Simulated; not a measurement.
# Ge4Rh2Au3: one candidate of a structure search

The task: take a trial cell of Ge4Rh2Au3 to zero force and stress.

Program: an electronic-structure code. Level of theory: DFT PBE, scalar-relativistic, plane waves, PAW. These are calculated values, not measurements.

## 1. The structure to begin with

Symmetry: P6mm, No. 183, hexagonal system. The conventional cell has a = 4.598 Å, b = 4.598 Å, c = 9.334 Å, α = 90.00°, β = 90.00°, γ = 120.00°. Around Ge (site symmetry 6mm) lie 6 Ge at 2.30 Å and 1 Rh at 2.48 Å. Ge (site symmetry 2mm) has 6 Ge at 2.30 Å in its first shell of neighbours. Around Rh (site symmetry 6mm) lie 1 Ge at 2.48 Å. Rh (site symmetry 6mm) has 6 Au at 2.43 Å in its first shell of neighbours. Au (site symmetry 2mm) is surrounded by 4 Au at 2.30 Å and 2 Rh at 2.43 Å.

Structure file:

```cif
data_structure
_symmetry_space_group_name_H-M 'P6mm'
_symmetry_Int_Tables_number 183
_cell_length_a 4.5984
_cell_length_b 4.5984
_cell_length_c 9.3339
_cell_angle_alpha 90.000
_cell_angle_beta 90.000
_cell_angle_gamma 120.000
_cell_volume 170.92
loop_
_atom_site_label
_atom_site_type_symbol
_atom_site_symmetry_multiplicity
_atom_site_Wyckoff_symbol
_atom_site_fract_x
_atom_site_fract_y
_atom_site_fract_z
_atom_site_occupancy
Ge1 Ge 1 a 0.00000 0.00000 0.29117 1
Ge2 Ge 3 c 0.50000 0.00000 0.27662 1
Rh1 Rh 1 a 0.00000 0.00000 0.55694 1
Rh2 Rh 1 a 0.00000 0.00000 0.90056 1
Au1 Au 3 c 0.50000 0.00000 0.81731 1
```

The cell is invented: random cell by space group and Wyckoff sites (P6mm, No. 183). Its size is a rough estimate.

## 2. The guess as it stands, on a coarse mesh

input.yaml reads:

```yaml
crystal:
  lattice:
    - [4.59835723, 0.0, 0.0]
    - [-2.29917862, 3.98229418, 0.0]
    - [0.0, 0.0, 9.33391527]
  atoms:
    - { symbol: Ge, position: [0.0, 0.0, 0.29116817] }
    - { symbol: Ge, position: [0.5, 0.0, 0.27661676] }
    - { symbol: Ge, position: [0.0, 0.5, 0.27661676] }
    - { symbol: Ge, position: [0.5, 0.5, 0.27661676] }
    - { symbol: Rh, position: [0.0, 0.0, 0.55693742] }
    - { symbol: Rh, position: [0.0, 0.0, 0.90056352] }
    - { symbol: Au, position: [0.5, 0.0, 0.81731385] }
    - { symbol: Au, position: [0.0, 0.5, 0.81731385] }
    - { symbol: Au, position: [0.5, 0.5, 0.81731385] }
basis:
  ecutwfc: 420
kpoints:
  mp_grid: { grid: [6, 6, 2] }
hamiltonian:
  xc: pbe
scf:
  occupations: { method: gaussian, width: 0.1 }
  lower_state_search: "off"
output:
  forces: true
  stress: true
  eigenvalues: true
```

Command:

```console
dft run input.yaml --threads 1 --pin off --max-ram 2560MiB --backend cpu --events-out ev --progress --plain --runs-dir out
```

The log of the run, shortened:

```text
Warning: RAYON_NUM_THREADS=1 ignored (pool sized by the plan → 1); use --threads N
[...]
Pseudopotentials: kind: paw
Pseudopotential: Ge, paw, valence charge 14, recommended cutoff 420 eV (normal), Ge.paw
Pseudopotential: Rh, paw, valence charge 17, recommended cutoff 420 eV (normal), Rh.paw
Pseudopotential: Au, paw, valence charge 19, recommended cutoff 420 eV (normal), Au.paw
Functional definition: PBE
[...]
Crystal: 9 atoms, lattice volume = 170.923 Å³
Basis set: ecut = 420 eV, 3373 PW (Γ), exchange–correlation on 64×64×128 points (8 copies of the dense FFT grid, shifted against one another)
Bands: 89, of which v1, the nominal top of the filled ones, is band 74 counted from 1 (73 counted from 0)
[...]
Entropy (-TS):   -0.027939 eV (-3.104 meV/atom)
Fermi energy:    14.186875 eV
[...]
--- Forces (eV/Å), atoms counted from 1 ---
  atom   1  Ge     0.00000000     0.00000000     1.61802562
  atom   2  Ge     0.00000000    -0.00000000     0.01207324
  atom   3  Ge    -0.00000000     0.00000000     0.01207324
  atom   4  Ge     0.00000000    -0.00000000     0.01207324
  atom   5  Rh    -0.00000000    -0.00000000    -0.48487627
  atom   6  Rh     0.00000000     0.00000000     3.52272129
  atom   7  Au     0.00000000     0.00000000    -1.56389390
  atom   8  Au    -0.00000000     0.00000000    -1.56389390
[...]
--- Stress (GPa, compression-positive) ---
       98.353282       0.000000       0.000000
        0.000000      98.353282       0.000000
        0.000000       0.000000      -6.618858
  P = ⅓ Tr σ = 63.3626 GPa (633.626 kbar)
--- Band table (eV; the first three rows and the last of 14) ---
[...]
```

Wall time 14 s (1 thread of Intel Xeon at 2.60GHz (Ice Lake), shared host); peak memory 0.57 GiB.

Read-out: pressure 63.4 GPa, largest force 3.52 eV/Å, gap on this mesh none (metal). A cheap, loose relaxation comes first.

(Continued in part 2 of 4.)
